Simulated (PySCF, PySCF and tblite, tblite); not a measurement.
# MgMe(N(SiH3)2) (CH9MgNSi2): a path driven as rotation about a bond, and NMR exchange

Aim: the barrier and rate of rotation about a bond in MgMe(N(SiH3)2) (CH9MgNSi2) (`[CH3][Mg][N]([SiH3])[SiH3]`), and what it does to NMR lines.

Programs: PySCF 2.14.0 with density-fitted response routines of our own, and tblite 0.8.0. All values are computed, except where a source is named. Atoms count from 0 throughout.

## 1. The molecule as given

14 atoms, charge 0, multiplicity 1; geometry from: force field or distance geometry start.

Bonds of the start (Å): C1–H2 1.07, C1–H3 1.09, C1–H4 1.10, Mg0–C1 2.10, Mg0–N5 1.98, N5–Si6 1.71, N5–Si7 1.70, Si6–H10 1.47, Si6–H8 1.48, Si6–H9 1.50, Si7–H11 1.48, Si7–H12 1.50, Si7–H13 1.49.

## 2. GFN2-xTB relaxation, start minimum

The job: settings as JSON, then the geometry in Å.

```
{"job": {"xc": "GFN2-xTB", "basis": "xTB", "kind": "relax"}, "charge": 0, "multiplicity": 1}
Mg     0.981100     0.020400     1.052200
C      0.077800     0.051000     2.948000
H     -0.972400     0.150200     2.746400
H      0.404400     0.885000     3.571200
H      0.241100    -0.883500     3.508600
N      0.024800    -0.005900    -0.683300
Si    -0.057400     1.479300    -1.533100
Si    -0.091200    -1.518800    -1.452000
H      1.061900     1.675800    -2.481400
H      0.023000     2.530600    -0.467300
H     -1.310900     1.615500    -2.288100
H     -1.349300    -1.667300    -2.214100
H     -0.055600    -2.526200    -0.337700
H      1.022100    -1.806500    -2.391700
```

On the command line:

```console
OMP_NUM_THREADS=1 python ens_run.py task.json out
```

This one command runs the whole study; its stages follow in the order run.

Standard output:

```text
step      E/eV     max force
  0    -371.70782    0.784
  1    -371.71776    0.076
  2    -371.71817    0.047
  3    -371.71864    0.041
  4    -371.71876    0.034
  5    -371.71887    0.023
  6    -371.71890    0.018
  7    -371.71893    0.018
  8    -371.71895    0.015
  9    -371.71897    0.007
 10    -371.71898    0.007
 11    -371.71898    0.009
 12    -371.71899    0.010
 13    -371.71900    0.007
 14    -371.71901    0.006
 15    -371.71901    0.007
 16    -371.71902    0.008
 17    -371.71903    0.008
 18    -371.71904    0.009
 19    -371.71904    0.009
 20    -371.71905    0.008
 21    -371.71906    0.011
 22    -371.71908    0.013
 23    -371.71910    0.012
 24    -371.71913    0.016
 25    -371.71917    0.017
 26    -371.71921    0.022
 27    -371.71925    0.022
 28    -371.71928    0.017
 29    -371.71932    0.018
 30    -371.71936    0.017
 31    -371.71940    0.024
 32    -371.71943    0.017
 33    -371.71944    0.010
 34    -371.71945    0.008
 35    -371.71946    0.011
 36    -371.71947    0.017
 37    -371.71949    0.016
 38    -371.71950    0.009
 39    -371.71951    0.009
 40    -371.71952    0.011
 41    -371.71954    0.016
 42    -371.71956    0.018
 43    -371.71959    0.016
 44    -371.71961    0.011
 45    -371.71964    0.015
 46    -371.71967    0.021
 47    -371.71971    0.019
 48    -371.71974    0.015
 49    -371.71976    0.014
 50    -371.71979    0.017
 51    -371.71982    0.021
 52    -371.71986    0.019
 53    -371.71990    0.017
 54    -371.71993    0.015
 55    -371.71995    0.009
 56    -371.71996    0.007
 57    -371.71997    0.004
 58    -371.71997    0.004
 59    -371.71997    0.004
 60    -371.71998    0.007
 61    -371.71999    0.008
 62    -371.71999    0.006
 63    -371.72000    0.004
 64    -371.72000    0.004
 65    -371.72000    0.005
 66    -371.72000    0.006
 67    -371.72001    0.009
 68    -371.72002    0.010
 69    -371.72003    0.007
 70    -371.72003    0.006
 71    -371.72003    0.006
 72    -371.72004    0.007
 73    -371.72005    0.010
 74    -371.72006    0.010
 75    -371.72007    0.009
 76    -371.72007    0.007
 77    -371.72008    0.006
 78    -371.72008    0.005
 79    -371.72009    0.004
 80    -371.72009    0.004
 81    -371.72009    0.004
 82    -371.72009    0.004
 83    -371.72010    0.003
 84    -371.72010    0.003
 85    -371.64485    1.382
 86    -371.69928    0.693
 87    -371.71599    0.359
 88    -371.71779    0.228
 89    -371.71985    0.101
 90    -371.72012    0.042
 91    -371.72019    0.026
 92    -371.72022    0.020
 93    -371.72026    0.020
 94    -371.72027    0.011
 95    -371.72028    0.009
 96    -371.72029    0.011
 97    -371.72030    0.013
 98    -371.72030    0.007
 99    -371.72031    0.005
100    -371.72031    0.005
101    -371.72031    0.007
102    -371.72031    0.004
103    -371.72031    0.004
104    -371.72032    0.004
105    -371.72032    0.006
106    -371.72032    0.004
107    -371.72032    0.003
```

Relaxing gained 0.012 eV and moved the atoms by 0.16 Å on average (rms).

## 3. Relaxed scan, rotation

The job: settings as JSON, then the geometry in Å.

```
{"job": {"xc": "GFN2-xTB", "basis": "xTB", "coordinate": [["t", [1, 0, 5, 6], 0.5], ["t", [1, 0, 5, 7], 0.5]], "kind": "drive"}, "charge": 0, "multiplicity": 1}
Mg     1.022994     0.031137     1.067574
C      0.041880     0.040556     2.926054
H     -0.952698     0.420282     2.688320
H      0.493372     0.671364     3.686490
H     -0.050277    -0.971748     3.314640
N      0.110933    -0.004713    -0.680444
Si    -0.039114     1.473974    -1.524730
Si    -0.071035    -1.527693    -1.434749
H      0.998040     1.668668    -2.561163
H      0.128997     2.532675    -0.478953
H     -1.344525     1.620480    -2.181686
H     -1.385740    -1.691329    -2.068379
H      0.093023    -2.526543    -0.330712
H      0.951205    -1.799344    -2.468391
```

Standard output:

```text
point  coordinate     E/eV
  0     16.700     -371.71441
  1     31.700     -371.71387
  2     46.700     -371.70537
  3     61.700     -371.70214
  4     76.700     -371.69711
  5     91.700     -371.69404
  6    106.800     -371.69473
  7    121.800     -371.70347
  8    136.800     -371.70551
  9    151.800     -371.71013
 10    166.700     -371.70632
 11    181.800     -371.71345
```

The highest point is number 5, 0.5 kcal/mol above the first.

## 4. Nudged elastic band, leg 1

Changed since step 3:

```diff
@@ -1,2 +1,2 @@
-{"job": {"xc": "GFN2-xTB", "basis": "xTB", "coordinate": [["t", [1, 0, 5, 6], 0.5], ["t", [1, 0, 5, 7], 0.5]], "kind": "drive"}, "charge": 0, "multiplicity": 1}
+{"job": {"xc": "GFN2-xTB", "basis": "xTB", "kind": "neb"}, "charge": 0, "multiplicity": 1}
 Mg     1.022994     0.031137     1.067574
```

Standard output:

```text
image   E - E0 / eV
  0       0.0000
  1       0.0069
  2       0.0181
  3       0.0257
  4       0.0164
  5       0.0028
  6      -0.0005
```

The highest point is number 3, 0.6 kcal/mol above the first.

## 5. Saddle search, leg 1

The job: settings as JSON, then the geometry in Å.

```
{"job": {"xc": "GFN2-xTB", "basis": "xTB", "kind": "saddle"}, "charge": 0, "multiplicity": 1}
Mg    -0.211051     0.733955     1.118231
C     -0.027981    -0.138589     3.017906
H     -1.005441    -0.257058     3.476721
H      0.609041     0.416635     3.702960
H      0.403583    -1.126011     2.859580
N      0.228513     0.169920    -0.723015
Si     0.168648     1.504044    -1.788469
Si    -0.081984    -1.423949    -1.265049
H      1.209760     1.464284    -2.824798
H      0.373247     2.715920    -0.913241
H     -1.134792     1.661784    -2.471529
H     -1.461710    -1.603057    -1.777025
H      0.096283    -2.291903    -0.071562
H      0.833883    -1.825974    -2.340711
```

Standard output:

```text
step      E/eV     max force
  0    -371.69462   0.0592
  1    -371.69980   0.0792
  2    -371.69969   0.0819
  3    -371.69874   0.2220
  4    -371.70011   0.0840
  5    -371.70053   0.0428
  6    -371.70074   0.0614
  7    -371.70088   0.0424
  8    -371.69977   0.1880
  9    -371.70138   0.0362
 10    -371.70099   0.0636
 11    -371.70123   0.0244
 12    -371.70172   0.0728
 13    -371.70138   0.0103
 14    -371.70146   0.0279
 15    -371.70139   0.0055
 16    -371.70148   0.0062
 17    -371.70156   0.0116
 18    -371.70162   0.0106
 19    -371.70171   0.0267
 20    -371.70187   0.0318
 21    -371.70206   0.0216
 22    -371.70226   0.0387
 23    -371.70252   0.0469
 24    -371.70283   0.0560
 25    -371.70296   0.0808
 26    -371.70345   0.0486
 27    -371.70382   0.0683
 28    -371.70413   0.0455
 29    -371.70426   0.0663
 30    -371.70456   0.0364
 31    -371.70442   0.1106
 32    -371.70475   0.0219
 33    -371.70498   0.0702
 34    -371.70492   0.0082
 35    -371.70490   0.0224
 36    -371.70504   0.0203
 37    -371.70511   0.0436
 38    -371.70511   0.0124
 39    -371.70518   0.0203
 40    -371.70526   0.0252
 41    -371.70532   0.0153
 42    -371.70537   0.0172
 43    -371.70539   0.0050
 44    -371.70538   0.0235
 45    -371.70540   0.0024
lowest wavenumbers (cm-1): -19.7 34.1 51.3 62.5 90.0 99.4
```

Point group C1; 1 imaginary mode, 20i cm⁻¹, carried by Mg0, C1, Si6. Steps downhill from it reached both ends.

## 6. Shieldings, start: PBE0/pcSseg-1 in benzene

The job: settings as JSON, then the geometry in Å.

```
{"job": {"kind": "nmr", "xc": "PBE0", "basis": "pcSseg-1", "solvent": "benzene", "pop": false}, "charge": 0, "multiplicity": 1}
Mg     1.022994     0.031137     1.067574
C      0.041880     0.040556     2.926054
H     -0.952698     0.420282     2.688320
H      0.493372     0.671364     3.686490
H     -0.050277    -0.971748     3.314640
N      0.110933    -0.004713    -0.680444
Si    -0.039114     1.473974    -1.524730
Si    -0.071035    -1.527693    -1.434749
H      0.998040     1.668668    -2.561163
H      0.128997     2.532675    -0.478953
H     -1.344525     1.620480    -2.181686
H     -1.385740    -1.691329    -2.068379
H      0.093023    -2.526543    -0.330712
H      0.951205    -1.799344    -2.468391
```

Standard output:

```text
coarse grid: 12600 points
cycle   1  E = -876.7095519947  dE =  5.581e-02  |g| = 7.101e-01  |ddm| = 3.406e+00
cycle   2  E = -876.4804642537  dE =  2.291e-01  |g| = 1.173e+00  |ddm| = 1.847e+00
cycle   3  E = -876.8271023849  dE = -3.466e-01  |g| = 1.314e-01  |ddm| = 1.350e+00
cycle   4  E = -876.8305215000  dE = -3.419e-03  |g| = 5.754e-02  |ddm| = 1.640e-01
cycle   5  E = -876.8314054297  dE = -8.839e-04  |g| = 6.044e-03  |ddm| = 4.934e-02
cycle   6  E = -876.8314118499  dE = -6.420e-06  |g| = 6.775e-04  |ddm| = 6.748e-03
final grid: 105936 points
cycle   7  E = -876.8589789462  dE = -1.242e-05  |g| = 6.431e-03  |ddm| = 1.303e-02
cycle   8  E = -876.8589660268  dE =  1.292e-05  |g| = 9.786e-03  |ddm| = 1.341e-02
cycle   9  E = -876.8589881229  dE = -2.210e-05  |g| = 9.713e-04  |ddm| = 8.431e-03
cycle  10  E = -876.8589882945  dE = -1.716e-07  |g| = 3.211e-04  |ddm| = 1.027e-03
cycle  11  E = -876.8589883207  dE = -2.617e-08  |g| = 4.084e-05  |ddm| = 3.021e-04
cycle  12  E = -876.8589883211  dE = -3.831e-10  |g| = 6.240e-06  |ddm| = 4.093e-05
converged SCF energy = -876.8589883211

GIAO shielding tensors (ppm)
atom      isotropic    diamagn.    paramagn.     s11        s22        s33       span
  0 Mg     499.635     711.810    -212.175    381.902    434.403    682.599    300.697
  1 C      207.966     253.377     -45.411    197.902    205.584    220.413     22.511
  2 H       32.357      31.608       0.748     27.414     30.162     39.494     12.080
  3 H       32.520      30.317       2.204     27.864     28.629     41.069     13.205
  4 H       32.217      30.878       1.338     27.517     29.221     39.912     12.395
  5 N      250.587     331.619     -81.032    167.672    275.066    309.023    141.351
  6 Si     411.322     880.032    -468.710    357.011    384.494    492.461    135.450
  7 Si     411.240     880.104    -468.865    356.853    384.547    492.319    135.466
  8 H       26.689      29.085      -2.396     23.203     24.526     32.337      9.134
  9 H       26.584      30.022      -3.438     22.597     25.661     31.495      8.899
 10 H       26.741      29.407      -2.665     23.445     24.461     32.318      8.873
 11 H       26.750      29.474      -2.725     23.445     24.466     32.338      8.893
 12 H       26.589      30.148      -3.558     22.554     25.741     31.473      8.919
 13 H       26.697      29.130      -2.432     23.224     24.531     32.337      9.113
```

Run time: 13 s. Hardware: 1 thread of Arm Neoverse V1, shared host; peak memory 0.77 GiB.

Key values: HOMO -6.79 eV, LUMO -1.38 eV; dipole 4.38 D.

## 7. Shieldings, saddle of leg 1: PBE0/pcSseg-1 in benzene

The job: settings as JSON, then the geometry in Å.

```
{"job": {"kind": "nmr", "xc": "PBE0", "basis": "pcSseg-1", "solvent": "benzene", "pop": false}, "charge": 0, "multiplicity": 1}
Mg     0.299350     0.853421     1.152155
C     -0.092976    -0.214876     2.916073
H     -1.015133    -0.767832     2.741214
H     -0.204418     0.384977     3.814160
H      0.711006    -0.931973     3.070998
N      0.323959     0.239454    -0.723092
Si     0.171349     1.531606    -1.830572
Si    -0.073910    -1.377320    -1.118608
H      0.864679     1.283716    -3.100983
H      0.791575     2.714068    -1.139329
H     -1.232890     1.884187    -2.150919
H     -1.528427    -1.592576    -1.298951
H      0.396903    -2.201771     0.024991
H      0.588933    -1.805081    -2.357137
```

Standard output:

```text
coarse grid: 12600 points
cycle   1  E = -876.7127626546  dE =  5.611e-02  |g| = 7.072e-01  |ddm| = 3.410e+00
cycle   2  E = -876.5030754387  dE =  2.097e-01  |g| = 1.144e+00  |ddm| = 1.793e+00
cycle   3  E = -876.8287824110  dE = -3.257e-01  |g| = 1.262e-01  |ddm| = 1.302e+00
cycle   4  E = -876.8319596267  dE = -3.177e-03  |g| = 5.399e-02  |ddm| = 1.547e-01
cycle   5  E = -876.8327329590  dE = -7.733e-04  |g| = 5.806e-03  |ddm| = 4.552e-02
cycle   6  E = -876.8327389235  dE = -5.965e-06  |g| = 7.505e-04  |ddm| = 6.671e-03
final grid: 105936 points
cycle   7  E = -876.8604714219  dE = -1.370e-05  |g| = 6.335e-03  |ddm| = 1.345e-02
cycle   8  E = -876.8604602352  dE =  1.119e-05  |g| = 9.300e-03  |ddm| = 1.262e-02
cycle   9  E = -876.8604803765  dE = -2.014e-05  |g| = 9.527e-04  |ddm| = 7.900e-03
cycle  10  E = -876.8604805404  dE = -1.638e-07  |g| = 3.119e-04  |ddm| = 1.002e-03
cycle  11  E = -876.8604805647  dE = -2.435e-08  |g| = 3.772e-05  |ddm| = 2.847e-04
cycle  12  E = -876.8604805650  dE = -3.097e-10  |g| = 7.654e-06  |ddm| = 4.214e-05
converged SCF energy = -876.8604805650

GIAO shielding tensors (ppm)
atom      isotropic    diamagn.    paramagn.     s11        s22        s33       span
  0 Mg     492.809     712.028    -219.219    400.849    403.121    674.456    273.607
  1 C      208.755     253.330     -44.574    196.583    212.329    217.354     20.770
  2 H       32.426      31.502       0.924     27.783     29.940     39.557     11.775
  3 H       32.668      30.109       2.559     27.900     28.613     41.492     13.592
  4 H       32.259      31.112       1.147     27.584     29.472     39.721     12.137
  5 N      260.165     332.017     -71.852    195.391    273.735    311.369    115.978
  6 Si     409.605     879.797    -470.192    355.262    378.164    495.389    140.127
  7 Si     408.001     880.326    -472.325    357.993    377.001    489.010    131.017
  8 H       26.656      28.993      -2.337     23.408     24.372     32.188      8.780
  9 H       26.580      29.522      -2.942     22.575     25.157     32.007      9.432
 10 H       26.551      29.138      -2.587     23.052     24.367     32.235      9.183
 11 H       26.757      29.864      -3.107     23.436     24.523     32.312      8.877
 12 H       26.643      30.611      -3.968     22.566     26.203     31.159      8.594
 13 H       26.825      29.668      -2.843     23.589     24.688     32.198      8.610
```

Run time: 12 s. Hardware: 1 thread of Arm Neoverse V1, shared host; peak memory 0.83 GiB.

In short: HOMO -6.77 eV, LUMO -1.35 eV; dipole 4.12 D.

## 8. Shieldings, end: PBE0/pcSseg-1 in benzene

The job: settings as JSON, then the geometry in Å.

```
{"job": {"kind": "nmr", "xc": "PBE0", "basis": "pcSseg-1", "solvent": "benzene", "pop": false}, "charge": 0, "multiplicity": 1}
Mg    -0.956483     0.139013     1.116554
C      0.113767     0.053981     2.923498
H     -0.473716    -0.060805     3.829319
H      0.709428     0.962992     2.997621
H      0.785480    -0.798731     2.821305
N     -0.147620    -0.007932    -0.675550
Si     0.198895     1.444174    -1.508211
Si    -0.242192    -1.524009    -1.459371
H      1.491474     1.403135    -2.204560
H      0.222604     2.500648    -0.447046
H     -0.827728     1.806292    -2.509146
H     -1.338521    -1.607669    -2.448374
H     -0.514189    -2.507706    -0.362754
H      1.001044    -1.880001    -2.156009
```

Standard output:

```text
coarse grid: 12600 points
cycle   1  E = -876.7094652823  dE =  5.569e-02  |g| = 7.101e-01  |ddm| = 3.407e+00
cycle   2  E = -876.4797474568  dE =  2.297e-01  |g| = 1.174e+00  |ddm| = 1.850e+00
cycle   3  E = -876.8270688422  dE = -3.473e-01  |g| = 1.310e-01  |ddm| = 1.352e+00
cycle   4  E = -876.8304560310  dE = -3.387e-03  |g| = 5.768e-02  |ddm| = 1.637e-01
cycle   5  E = -876.8313441928  dE = -8.882e-04  |g| = 6.059e-03  |ddm| = 4.949e-02
cycle   6  E = -876.8313506562  dE = -6.463e-06  |g| = 6.777e-04  |ddm| = 6.764e-03
final grid: 105936 points
cycle   7  E = -876.8590758772  dE = -1.374e-05  |g| = 6.184e-03  |ddm| = 1.298e-02
cycle   8  E = -876.8590644076  dE =  1.147e-05  |g| = 9.259e-03  |ddm| = 1.267e-02
cycle   9  E = -876.8590842567  dE = -1.985e-05  |g| = 9.599e-04  |ddm| = 8.026e-03
cycle  10  E = -876.8590844194  dE = -1.628e-07  |g| = 3.239e-04  |ddm| = 1.011e-03
cycle  11  E = -876.8590844461  dE = -2.669e-08  |g| = 3.806e-05  |ddm| = 2.995e-04
cycle  12  E = -876.8590844464  dE = -3.149e-10  |g| = 6.207e-06  |ddm| = 4.118e-05
converged SCF energy = -876.8590844464

GIAO shielding tensors (ppm)
atom      isotropic    diamagn.    paramagn.     s11        s22        s33       span
  0 Mg     499.653     711.823    -212.171    382.686    433.609    682.663    299.978
  1 C      208.191     253.150     -44.959    197.215    209.994    217.364     20.150
  2 H       32.664      30.134       2.530     28.000     28.480     41.512     13.512
  3 H       32.208      31.186       1.022     27.419     29.613     39.592     12.173
  4 H       32.284      31.421       0.862     27.423     29.916     39.511     12.088
  5 N      250.624     331.805     -81.182    168.157    275.247    308.466    140.309
  6 Si     411.122     880.122    -469.000    356.710    384.475    492.180    135.471
  7 Si     411.208     880.068    -468.860    356.680    384.675    492.269    135.589
  8 H       26.747      29.490      -2.743     23.445     24.456     32.339      8.894
  9 H       26.586      30.131      -3.545     22.570     25.715     31.474      8.904
 10 H       26.698      29.133      -2.436     23.221     24.545     32.326      9.105
 11 H       26.693      29.096      -2.403     23.212     24.541     32.327      9.115
 12 H       26.579      30.029      -3.451     22.596     25.659     31.480      8.884
 13 H       26.739      29.438      -2.699     23.438     24.451     32.329      8.891
```

It took 12 s on 1 thread of Arm Neoverse V1, shared host; peak memory 0.84 GiB.

In short: HOMO -6.79 eV, LUMO -1.39 eV; dipole 4.36 D.

## 9. The path in numbers

The job: settings as JSON, then the geometry in Å.

```
{"job": {"charge": 0, "mult": 1, "kind": "path", "smiles": "[CH3][Mg][N]([SiH3])[SiH3]", "motion": "rotation", "what": "turn of a flat ligand about its bond to the metal", "atoms": [0, 5], "drives": [{"terms": [["t", [1, 0, 5, 6], 0.5], ["t", [1, 0, 5, 7], 0.5]], "by": 180, "n": 12}], "study": "path", "level": {"kind": "nmr", "xc": "PBE0", "basis": "pcSseg-1", "solvent": "benzene"}, "fields": [80, 600, 700], "first": 5, "seed": 835}, "charge": 0, "multiplicity": 1}
Mg     1.022994     0.031137     1.067574
C      0.041880     0.040556     2.926054
H     -0.952698     0.420282     2.688320
H      0.493372     0.671364     3.686490
H     -0.050277    -0.971748     3.314640
N      0.110933    -0.004713    -0.680444
Si    -0.039114     1.473974    -1.524730
Si    -0.071035    -1.527693    -1.434749
H      0.998040     1.668668    -2.561163
H      0.128997     2.532675    -0.478953
H     -1.344525     1.620480    -2.181686
H     -1.385740    -1.691329    -2.068379
H      0.093023    -2.526543    -0.330712
H      0.951205    -1.799344    -2.468391
```

Standard output:

```text
stationary points (kcal/mol above the start)
  n  kind          group   xTB      DFT    lowest mode
  0  minimum      C1       0.00     0.00     -10.5
  1  saddle       C1       0.34    -1.01     -19.7
  2  minimum      C1      -0.01    -0.06       5.5

GFN2-xTB energies: T/K, barrier G, reaction G (kcal/mol), k forward, k back (1/s)
 150.00     0.88    -0.05   1.61e+11   1.36e+11
 200.00     1.10    -0.07   2.59e+11   2.18e+11
 250.00     1.34    -0.08   3.52e+11   2.97e+11
 298.15     1.57    -0.10   4.37e+11   3.69e+11
 350.00     1.83    -0.12   5.22e+11   4.41e+11
 400.00     2.09    -0.13      6e+11   5.06e+11
 500.00     2.63    -0.17   7.41e+11   6.25e+11

PBE0/pcSseg-1 + D3(BJ), IEF-PCM benzene energies: T/K, barrier G, reaction G (kcal/mol), k forward, k back (1/s)
 150.00    -0.47    -0.10   1.53e+13   1.09e+13
 200.00    -0.25    -0.12   7.86e+12   5.87e+12
 250.00    -0.02    -0.13   5.41e+12   4.14e+12
 298.15     0.22    -0.15   4.32e+12   3.36e+12
 350.00     0.48    -0.17   3.68e+12    2.9e+12
 400.00     0.73    -0.18   3.31e+12   2.63e+12
 500.00     1.27    -0.22    2.9e+12   2.33e+12
```

Barriers by level (kcal/mol; entropies in cal/(mol K)). Zero-point and thermal terms come from xTB in every row. ΔG‡ leaves symmetry out; the rate counts one path; effective ΔG‡, where given, is the barrier that would give that rate by Eyring's equation alone:

| level | ΔE‡ | with zero-point | ΔH‡ | ΔS‡ | ΔG‡ (298 K) | ΔE of reaction | k at 298 K (1/s) | effective ΔG‡ |
| --- | --- | --- | --- | --- | --- | --- | --- | --- |
| GFN2-xTB | 0.34 | 0.40 | -0.21 | -6.0 | 1.57 | -0.01 | 4.4e+11 | 1.57 |
| PBE0/pcSseg-1 + D3(BJ), IEF-PCM benzene | -1.01 | -0.96 | -1.56 | -6.0 | 0.22 | -0.06 | – | – |

Where the barrier is not positive, the rates in the log have no meaning.

## 10. Outcome

```
                                               quantity                                                      value
                                     barrier (GFN2-xTB)                                           ΔE‡ 0.3 kcal/mol
xTB's saddle at PBE0/pcSseg-1 + D3(BJ), IEF-PCM benzene  -1.0 kcal/mol from the start, -1.0 with zero-point energy
```

**Reading.** On the xTB geometries PBE0/pcSseg-1 + D3(BJ), IEF-PCM benzene finds no proper saddle: the saddle lies below the start, so these points are not stationary on its surface, or the level is too crude. No rate or coalescence follows from it.
